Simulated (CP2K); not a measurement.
**CH4FSSn (SMILES C[S][SnH][F]): AM1**

What is the vertical ionisation energy of CH4FSSn at AM1? The job is set up through an ASE script.

Program for the calculation: CP2K 2026.2.

5 further runs of the same task are left out: 4 that didn't finish, 1 set aside as unsound or not needed.

### 1 The system as given

The species is CH4FSSn (8 atoms), meant as a doublet with charge 0. As SMILES, `C[S][SnH][F]`. Geometry: a GFN2-xTB relaxation, a rough one for these elements and not checked as a minimum. This is one conformer, not always the lowest.

Bond lengths: C1–S2 1.806 Å, S2–Sn3 2.596 Å, Sn3–F4 2.075 Å, C1–H5 1.086 Å, C1–H6 1.085 Å, C1–H7 1.084 Å. Angles: C1–S2–Sn3 106.4°, S2–Sn3–F4 92.7°, S2–C1–H5 107.2°, S2–C1–H6 107.6°, S2–C1–H7 110.5°, H5–C1–H6 109.6°, H5–C1–H7 110.6°, H6–C1–H7 111.2°.

### 2 Energy and forces at AM1

The input, calc.py:

```python
import numpy as np
from ase import Atoms
from ase.calculators.cp2k import CP2K

atoms = Atoms(['C', 'S', 'Sn', 'F', 'H', 'H', 'H', 'H'],
              positions=[(-0.780370, 0.776800, 0.534810),
                         (-1.082530, -0.464860, -0.741100),
                         (1.248530, -1.205180, -1.610340),
                         (2.233530, 0.228590, -0.479240),
                         (-1.187580, 1.715450, 0.172170),
                         (-1.315380, 0.467270, 1.426240),
                         (0.282460, 0.871120, 0.727660),
                         (0.601330, -2.389190, -0.030200)])
atoms.set_cell([19.5, 20.1, 19.0])
atoms.center()
template = """
&FORCE_EVAL
    METHOD QUICKSTEP
    &DFT
        MULTIPLICITY 2
        SPIN_POLARIZED T
        &QS
            METHOD AM1
            EPS_DEFAULT 1.0E-10
            &SE
                &COULOMB
                    CUTOFF [angstrom] 50
                    RC_RANGE [angstrom] 0
                &END COULOMB
                &EXCHANGE
                    CUTOFF [angstrom] 50
                    RC_RANGE [angstrom] 0
                &END EXCHANGE
            &END SE
        &END QS
        # isolated system
        &POISSON
            PERIODIC NONE
            POISSON_SOLVER ANALYTIC
        &END POISSON
        &SCF
            SCF_GUESS ATOMIC
            EPS_SCF 1.0E-06
            MAX_SCF 100
            ADDED_MOS 8
            &DIAGONALIZATION
                ALGORITHM STANDARD
            &END DIAGONALIZATION
            &MIXING
                METHOD DIRECT_P_MIXING
                ALPHA 0.4
            &END MIXING
        &END SCF
        # extra output
        &PRINT
            &MOMENTS
                PERIODIC F
                REFERENCE COM
                MAX_MOMENT 1
            &END MOMENTS
            &MO ON
                ENERGIES T
                OCCUPATION_NUMBERS T
                NDIGITS 6
                &EACH
                    QS_SCF 0
                &END EACH
                ADD_LAST NUMERIC
            &END MO
            &HIRSHFELD OFF
            &END HIRSHFELD
        &END PRINT
    &END DFT
    &SUBSYS
    &END SUBSYS
&END FORCE_EVAL
"""
cp2k = CP2K(command="cp2k.psmp -s", label="qs", inp=template, basis_set=None, basis_set_file=None, potential_file=None, pseudo_potential=None, xc=None, cutoff=None, max_scf=None, charge=None, uks=False,
            force_eval_method=None, print_level="LOW", poisson_solver=None, stress_tensor=False)
atoms.calc = cp2k
e = atoms.get_potential_energy()
f = atoms.get_forces()
print(f"energy = {e:.6f} eV")
print("forces (eV/angstrom):")
for s, v in zip(atoms.get_chemical_symbols(), f):
    print(f"{s:2s} {v[0]:10.5f} {v[1]:10.5f} {v[2]:10.5f}")
```

On the command line:

```sh
$ OMP_NUM_THREADS=1 python calc.py
```

What it wrote:

```text
energy = -944.355923 eV
forces (eV/angstrom):
C    -0.27347   -1.02347   -1.11031
S     1.24088   -0.41546    0.33182
Sn   -0.13948    1.17415    1.96477
F    -0.84625   -1.40860   -1.03423
H    -0.36285    0.85905   -0.37156
H    -0.45831   -0.33062    0.81638
H     1.00809    0.13059    0.22590
H    -0.16861    1.01436   -0.82278
```

qs.out:

```text
CP2K| version string:                                       CP2K version 2026.2
 CP2K| Input file name                                                    qs.inp

 GLOBAL| Basis set file name                                           BASIS_SET
 GLOBAL| Potential file name                                           POTENTIAL
 GLOBAL| Coordinate file name                                      __STD_INPUT__
 GLOBAL| Method name                                                        CP2K
 GLOBAL| Project name                                                         qs
 GLOBAL| Run type                                                   ENERGY_FORCE
 GLOBAL| FFT library                                                       FFTW3
 GLOBAL| Diagonalization library                                       ScaLAPACK
 GLOBAL| Global print level                                                  LOW
 GLOBAL| Total number of message passing processes                             1
 GLOBAL| Number of threads for this process                                    1
 GLOBAL| CPU model name                                                  UNKNOWN

 GENERATE|  Preliminary Number of Bonds generated:                             0
 GENERATE|  Achieved consistency in connectivity generation.

[... 3 lines left out ...]
 *** WARNING in qs_kind_types.F:2264 :: Information provided in the input ***
[... 5 lines left out ...]
 *** WARNING in qs_kind_types.F:2264 :: Information provided in the input ***
[... 17 lines left out ...]
 *** WARNING in qs_environment.F:2210 :: More added MOs requested than     ***
[... 53 lines left out ...]
  Step     Update method      Time    Convergence         Total energy    Change
[... 39 lines left out ...]
  Total energy [eV]:                                         -944.35592311565051
[... 28 lines left out ...]
 SE_DIPOLE| Dipole type                                             non-periodic
[... 1 line left out ...]
 SE_DIPOLE| Moment [Debye]         -0.66853828       1.36094317       1.40995817
[... 25 lines left out ...]
 dbcsr_finalize                    1071 11.1    0.003    0.003    0.009    0.009
[... 2 lines left out ...]
 -------------------------------------------------------------------------------
```

It took 1.1 s on 1 thread of Arm Neoverse V1, shared host.

### 3 The singlet cation

The input, calc.py:

```python
import numpy as np
from ase import Atoms
from ase.calculators.cp2k import CP2K

atoms = Atoms(['C', 'S', 'Sn', 'F', 'H', 'H', 'H', 'H'],
              positions=[(-0.780370, 0.776800, 0.534810),
                         (-1.082530, -0.464860, -0.741100),
                         (1.248530, -1.205180, -1.610340),
                         (2.233530, 0.228590, -0.479240),
                         (-1.187580, 1.715450, 0.172170),
                         (-1.315380, 0.467270, 1.426240),
                         (0.282460, 0.871120, 0.727660),
                         (0.601330, -2.389190, -0.030200)])
atoms.set_cell([19.5, 20.1, 19.0])
atoms.center()
inp = """
&FORCE_EVAL
  METHOD QUICKSTEP
  &DFT
    CHARGE 1
    &QS
      METHOD AM1
      EPS_DEFAULT 1.0E-10
      &SE
        &COULOMB
          CUTOFF [angstrom] 50
          RC_RANGE [angstrom] 0
        &END COULOMB
        &EXCHANGE
          CUTOFF [angstrom] 50
          RC_RANGE [angstrom] 0
        &END EXCHANGE
      &END SE
    &END QS
    &POISSON
      PERIODIC NONE
      POISSON_SOLVER ANALYTIC
    &END POISSON
    &SCF
      SCF_GUESS ATOMIC
      EPS_SCF 1.0E-06
      MAX_SCF 80
      &DIAGONALIZATION
        ALGORITHM STANDARD
      &END DIAGONALIZATION
      &MIXING
        METHOD DIRECT_P_MIXING
        ALPHA 0.4
      &END MIXING
    &END SCF
    &PRINT
      &MOMENTS
        PERIODIC F
        REFERENCE COM
        MAX_MOMENT 1
      &END MOMENTS
      &MO ON
        ENERGIES T
        OCCUPATION_NUMBERS T
        NDIGITS 6
        &EACH
          QS_SCF 0
        &END EACH
        ADD_LAST NUMERIC
      &END MO
      &HIRSHFELD OFF
      &END HIRSHFELD
    &END PRINT
  &END DFT
  &SUBSYS
  &END SUBSYS
&END FORCE_EVAL
"""
calculator = CP2K(command="cp2k.psmp -s", label="calc", inp=inp, basis_set=None, basis_set_file=None, potential_file=None, pseudo_potential=None, xc=None, cutoff=None, max_scf=None, charge=None, uks=False,
            force_eval_method=None, print_level="LOW", poisson_solver=None, stress_tensor=False)
atoms.calc = calculator
e = atoms.get_potential_energy()
f = atoms.get_forces()
print(f"energy = {e:.6f} eV")
print("forces (eV/angstrom):")
for s, v in zip(atoms.get_chemical_symbols(), f):
    print(f"{s:2s} {v[0]:10.5f} {v[1]:10.5f} {v[2]:10.5f}")
```

On the command line:

```sh
$ OMP_NUM_THREADS=1 python calc.py
```

What it wrote:

```text
energy = -934.756718 eV
forces (eV/angstrom):
C    -0.17940   -1.57455   -1.54046
S     1.67345   -0.73988    1.26554
Sn    0.81929    1.55689    1.99784
F    -1.23161   -1.80062   -1.44971
H    -0.51400    1.08417   -0.41633
H    -0.64672   -0.30105    0.95480
H     1.10746    0.23795    0.24504
H    -1.02845    1.53709   -1.05672
```

calc.out:

```text
CP2K| version string:                                       CP2K version 2026.2
 CP2K| Input file name                                                  calc.inp

 GLOBAL| Basis set file name                                           BASIS_SET
 GLOBAL| Potential file name                                           POTENTIAL
 GLOBAL| Coordinate file name                                      __STD_INPUT__
 GLOBAL| Method name                                                        CP2K
 GLOBAL| Project name                                                       calc
 GLOBAL| Run type                                                   ENERGY_FORCE
 GLOBAL| FFT library                                                       FFTW3
 GLOBAL| Diagonalization library                                       ScaLAPACK
 GLOBAL| Global print level                                                  LOW
 GLOBAL| Total number of message passing processes                             1
 GLOBAL| Number of threads for this process                                    1
 GLOBAL| CPU model name                                                  UNKNOWN

 GENERATE|  Preliminary Number of Bonds generated:                             0
 GENERATE|  Achieved consistency in connectivity generation.

 *** WARNING in qs_kind_types.F:2264 :: Information provided in the input ***
[... 5 lines left out ...]
 *** WARNING in qs_kind_types.F:2264 :: Information provided in the input ***
[... 5 lines left out ...]
 *** WARNING in qs_kind_types.F:2264 :: Information provided in the input ***
[... 78 lines left out ...]
  *** SCF run converged in    21 steps ***
[... 9 lines left out ...]
  Heat of formation [kcal/mol]:                               222.15709376858612
[... 13 lines left out ...]
 SE_DIPOLE| Moment [a.u.]           0.96176820       0.80143264      -0.21041723
[... 1 line left out ...]
 SE_DIPOLE| Derivative [a.u.]       0.00000000       0.00000000       0.00000000
[... 27 lines left out ...]
 -------------------------------------------------------------------------------
```

Run time: 0.99 s. Hardware: 1 thread of Arm Neoverse V1, shared host.

### 4 What came out

At AM1:

| quantity | value |
| --- | --- |
| doublet CH4FSSn: total energy | -34.70444 Eh |
| doublet CH4FSSn: dipole moment | 2.07 D |
| doublet CH4FSSn: HOMO energy (highest over α and β) | -8.92 eV |
| doublet CH4FSSn: LUMO energy (lowest over α and β) | -2.28 eV |
| doublet CH4FSSn: heat of formation | 0.8 kcal/mol |
| singlet cation: total energy | -34.35168 Eh |
| singlet cation: HOMO energy | -14.74 eV |
| singlet cation: heat of formation | 222.2 kcal/mol |
| vertical ionisation energy (to the singlet cation) | 9.599 eV |

Removing an electron at fixed nuclei costs 9.60 eV (221 kcal/mol). Only the singlet of the ionised species was computed; a triplet could lie lower.
